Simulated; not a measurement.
# CH₇FSi (built from SMILES C[SiH2]F.[H][H]): search for a transition state

Wanted: the transition state of a four-centre ligand exchange (form Si1–H7, F2–H6 and break Si1–F2, H6–H7). The guess is relaxed with those distances held, a saddle search follows, and vibrations and two downhill relaxations check it.

Method: PBE0-D4, def2-SVP first, then def2-TZVP; program: unnamed code, Gaussian basis.

129 further runs of the same task are left out: 1 that didn't finish, 128 set aside as unsound or not needed.

### Step 1. The starting structure

The guess: 10 atoms, charge 0, spin multiplicity 1.

Atoms are counted from 1 here; the program's logs count them from 0.

Bond lengths: Si1–H3 1.456 Å, Si1–H4 1.469 Å, Si1–C5 1.886 Å, C5–H8 1.084 Å, C5–H9 1.084 Å, C5–H10 1.084 Å. Angles: H3–Si1–H4 104.9°, H3–Si1–C5 115.3°, H4–Si1–C5 109.2°, Si1–C5–H8 112.0°, Si1–C5–H9 110.0°, Si1–C5–H10 111.6°, H8–C5–H9 107.3°, H8–C5–H10 108.1°, H9–C5–H10 107.7°.

As a file:

```mol
CH7FSi
  3D, bonds by distance, orders not assigned

 10  6  0  0  0  0  0  0  0  0999 V2000
   -0.4867    0.0611   -0.6027 Si  0  0
    1.3780    0.5324   -1.1552 F   0  0
   -0.4544   -0.7855   -1.7872 H   0  0
   -1.8885    0.4807   -0.4757 H   0  0
    0.0583   -0.7738    0.9986 C   0  0
    0.8616    1.5220   -0.6907 H   0  0
    0.0331    1.8326   -0.2711 H   0  0
   -0.3180   -0.2566    1.8736 H   0  0
   -0.3221   -1.7886    1.0355 H   0  0
    1.1387   -0.8243    1.0749 H   0  0
  1  3  8  0
  1  4  8  0
  1  5  8  0
  5  8  8  0
  5  9  8  0
  5 10  8  0
M  END
```

Distances that are to change: Si1–H7 1.88 Å, F2–H6 1.21 Å, Si1–F2 2.00 Å, H6–H7 0.98 Å.

### Step 2. Constrained relaxation of the guess

Input file hold/in.yaml:

```yaml
crystal:
  periodic: [false, false, false]
  atoms:
    - {symbol: Si, position_ang: [-0.486700, 0.061100, -0.602700]}
    - {symbol: F, position_ang: [1.378000, 0.532400, -1.155200]}
    - {symbol: H, position_ang: [-0.454400, -0.785500, -1.787200]}
    - {symbol: H, position_ang: [-1.888500, 0.480700, -0.475700]}
    - {symbol: C, position_ang: [0.058300, -0.773800, 0.998600]}
    - {symbol: H, position_ang: [0.861600, 1.522000, -0.690700]}
    - {symbol: H, position_ang: [0.033100, 1.832600, -0.271100]}
    - {symbol: H, position_ang: [-0.318000, -0.256600, 1.873600]}
    - {symbol: H, position_ang: [-0.322100, -1.788600, 1.035500]}
    - {symbol: H, position_ang: [1.138700, -0.824300, 1.074900]}
basis:
  gaussian: {orbitals: def2-SVP}
hamiltonian: {xc: pbe0, dispersion: d4}
relax: {f_tol: 0.08, max_steps: 120, escape_saddle: false, constraints: [{distance: [0, 6]}, {distance: [1, 5]}, {distance: [0, 1]}, {distance: [5, 6]}]}
```

Command:

```
dft run in.yaml --threads 2 --pin off --events-out ev --progress --plain --max-ram 4352MiB
```

Further steps of the session: Force constants to start from; Saddle search in the small basis; Saddle search in triple zeta; Vibrations at the point found; Relaxing after a step of 0.30 Å one way along the mode; Relaxing after a step of 0.30 Å the other way along the mode.

Q: Predict the outcome of this session. Wanted: imaginary mode; barrier from the start side; barrier from the end side; energy of the step; pairs that change; zero-point energy at the saddle.

The runs gave:

```
                       quantity                                                     value
                 imaginary mode                                                1083i cm⁻¹
    barrier from the start side                                                  2.410 eV
      barrier from the end side                                                  1.339 eV
             energy of the step                                                 +1.071 eV
              pairs that change  Si1–H7 formed, F2–H6 formed, Si1–F2 broken, H6–H7 broken
zero-point energy at the saddle                                                  1.913 eV
```

In words: The point has a single imaginary mode (1083i cm⁻¹), as a transition state must. The two relaxations end on the structures that were planned. At PBE0-D4/def2-TZVP the electronic barrier is 2.410 eV, about 94 kT at 298 K, and the step runs 1.071 eV uphill. The barrier is thin enough for tunnelling; the leading (Wigner) term alone is a factor of 2.1 at 298 K. These are plain relaxations, not an intrinsic reaction coordinate. The ends are the nearest minima, not always the lowest complexes.

Cost: 136 of the runs behind this (inputs of 2 to 10 atoms) needed 0.26 s to 3.9 min of wall time each (median 3.5 s), on 2 threads (processor not recorded). Among them: PBE0-D4/def2-TZVPP (7 runs, 2 to 10 atoms), 0.3 to 3.8 s each; PBE0-D4/def2-TZVP relaxation (4 runs, 2 to 8 atoms), 0.71 to 16 s each; PBE0-D4/def2-SVP (2 runs, 10 atoms), 23 to 80 s each; PBE0-D4/def2-TZVP vibrational analysis (7 runs, 2 to 10 atoms), 0.91 s to 2.2 min each; PBE0-D4/def2-TZVP (2 runs, 10 atoms), 80 s to 3.9 min each. The times give a sense of scale, and aren't a controlled comparison. The program was a development build.
